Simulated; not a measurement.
# Sr3Ca: energies, forces and stress near the listed structure

Program: an electronic-structure code. Level of theory: DFT PBEsol, scalar-relativistic, plane waves, PAW. These are calculated values, not measurements.

**1. Starting point**

Symmetry: Pm-3m, No. 221, cubic system. The conventional cell has a = 5.989 Å, b = 5.989 Å, c = 5.989 Å, α = 90.00°, β = 90.00°, γ = 90.00°. Sr (site symmetry 4/mmm) is surrounded by 8 Sr at 4.23 Å and 4 Ca at 4.23 Å. Ca (site symmetry m-3m) has 12 Sr at 4.23 Å as nearest neighbours.

As a file:

```cif
data_structure
_symmetry_space_group_name_H-M 'Pm-3m'
_symmetry_Int_Tables_number 221
_cell_length_a 5.9888
_cell_length_b 5.9888
_cell_length_c 5.9888
_cell_angle_alpha 90.000
_cell_angle_beta 90.000
_cell_angle_gamma 90.000
_cell_volume 214.79
loop_
_atom_site_label
_atom_site_type_symbol
_atom_site_symmetry_multiplicity
_atom_site_Wyckoff_symbol
_atom_site_fract_x
_atom_site_fract_y
_atom_site_fract_z
_atom_site_occupancy
Sr1 Sr 3 c 0.00000 0.50000 0.50000 1
Ca1 Ca 1 a 0.00000 0.00000 0.00000 1
```

The structure comes from the Materials Project (structure only).

**2. One element swapped: Ca → Be, probe on a coarse mesh**

Against the listed cell: Be takes all sites of Ca, and lengths are scaled by 0.937 as a first guess of the size; strain xx, yy, zz, yz, xz, xy = +2.7, +2.7, +2.7, +0.0, +0.0, +0.0 %.

Input file input.yaml:

```yaml
crystal:
  lattice:
    - [5.762453501, 0.0, 0.0]
    - [0.0, 5.762453501, 0.0]
    - [0.0, 0.0, 5.762453501]
  atoms:
    - { symbol: Sr, position: [0.0, 0.5, 0.5] }
    - { symbol: Sr, position: [0.5, 0.0, 0.5] }
    - { symbol: Sr, position: [0.5, 0.5, 0.0] }
    - { symbol: Be, position: [0.0, 0.0, 0.0] }
basis:
  ecutwfc: 420
kpoints:
  mp_grid: { grid: [4, 4, 4] }
hamiltonian:
  xc: pbesol
scf:
  occupations: { method: gaussian, width: 0.1 }
output:
  forces: true
  stress: true
  eigenvalues: true
```

What time and memory should one allow on 1 thread of an Arm CPU, shared host?

About 2 s, with a peak of 0.35 GiB.
